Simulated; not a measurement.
**B3LYP/6-31G(d) (spherical functions) run of H2S (hydrogen sulfide)**

What is the electronic atomisation energy of H2S (hydrogen sulfide) at B3LYP/6-31G* (spherical functions)? 

The calculation is run with an electronic-structure code.

56 further runs of the same task are left out: 2 that didn't finish, 54 set aside as unsound or not needed.

**1. The system as given**

H2S has 3 atoms, charge 0, and is taken as a singlet. As SMILES, `S`. The coordinates come from a PBE0-D4/def2-TZVP relaxation.

Bond lengths: S1–H2 1.341 Å, S1–H3 1.341 Å. Angles: H2–S1–H3 92.3°.

**2. A single-point energy at B3LYP/6-31G(d) (spherical functions)**

File job.yaml:

```yaml
crystal:
  periodic: [false, false, false]
  atoms:
    - {symbol: S, position_ang: [0.495500, -0.280600, 0.243900]}
    - {symbol: H, position_ang: [0.097900, 0.997700, 0.162400]}
    - {symbol: H, position_ang: [-0.593400, -0.717100, -0.406300]}
basis:
  gaussian:
    orbitals: 6-31G_st_-spherical.json
hamiltonian:
  xc: {name: B3LYP}
accuracy: high
```

The basis set 6-31G* is read from a file made from the Basis Set Exchange's data (not shown).

Command:

```
$ dft run job.yaml --threads 1 --pin off --max-ram 2610MiB --events-out events.jsonl --progress --plain --runs-dir runs
```

Log:

```text
Warning: RAYON_NUM_THREADS=1 ignored (pool sized by the plan → 1); use --threads N
Functional definition: B3LYP
  name "B3LYP"
  parameter a0 = 0.2
  parameter ax = 0.72
  parameter ac = 0.81
  exchange = (1 - a0 - ax)*slater_x + ax*b88_x + a0*exact_x
  correlation = (1 - ac)*vwn_rpa_c + ac*lyp_c
381 factors; integrals over basis functions are off by at most 6.3e-9 eV
mean field evaluation 1: about -10867.3284 eV, gradient 1.1e1 eV
mean field evaluation 2: about -10867.3903 eV, gradient 1.1e1 eV
mean field evaluation 4: about -10867.7579 eV, gradient 2.8e-1 eV
mean field evaluation 8: about -10867.7490 eV, gradient 1.6e-4 eV
mean field evaluation 16: about -10867.7490 eV, gradient 4.8e-8 eV
mean field -10867.74903888 eV, -399.3824107541 hartree, gradient 4.8e-8 eV, S^2 0.000000; 0 other end points of the search recorded, 0 dependent functions left out
reference -10867.74906404 eV, -399.3824116786 hartree; 9, 9 occupied and 13, 13 virtual orbitals, 381 factors
Total energy: -10867.74906404 eV, -399.3824116786 hartree
```

It took 0.77 s on 1 thread of Arm Neoverse V1, shared host.

**3. The H atom, same level**

File run.yaml:

```yaml
crystal:
  periodic: [false, false, false]
  atoms:
    - symbol: H
      position_ang: [0.000000, 0.000000, 0.000000]
basis:
  gaussian:
    orbitals: "6-31G*"
hamiltonian:
  xc: {name: B3LYP}
accuracy: high
magnetization:
  spin_polarized: true
  initial_magnetization: 1
```

Run the same way, it converges to -0.50027 Eh (log not shown).

**4. The S atom at the same level**

File run.yaml:

```yaml
crystal:
  periodic: [false, false, false]
  atoms:
    - {symbol: S, position_ang: [0.000000, 0.000000, 0.000000]}
basis:
  gaussian: {orbitals: 6-31G_st_-spherical.json}
magnetization: {spin_polarized: true, initial_magnetization: 2}
hamiltonian: {xc: {name: B3LYP}}
accuracy: high
```

The basis set 6-31G* is read from a file made from the Basis Set Exchange's data (not shown).

Run the same way, it converges to -398.10192 Eh (log not shown).

**5. What came out**

At B3LYP/6-31G* (spherical functions):

| quantity | value |
| --- | --- |
| molecule: total energy | -399.38241 Eh |
| H atom: total energy | -0.50027 Eh |
| H atom: ⟨S²⟩ | 0.750 |
| S atom: total energy | -398.10192 Eh |
| S atom: ⟨S²⟩ | 2.002 |
| electronic atomisation energy | 7.618 eV |

What this shows: Taking the molecule apart into free atoms costs 7.62 eV (176 kcal/mol), before zero-point energy and without spin-orbit coupling.
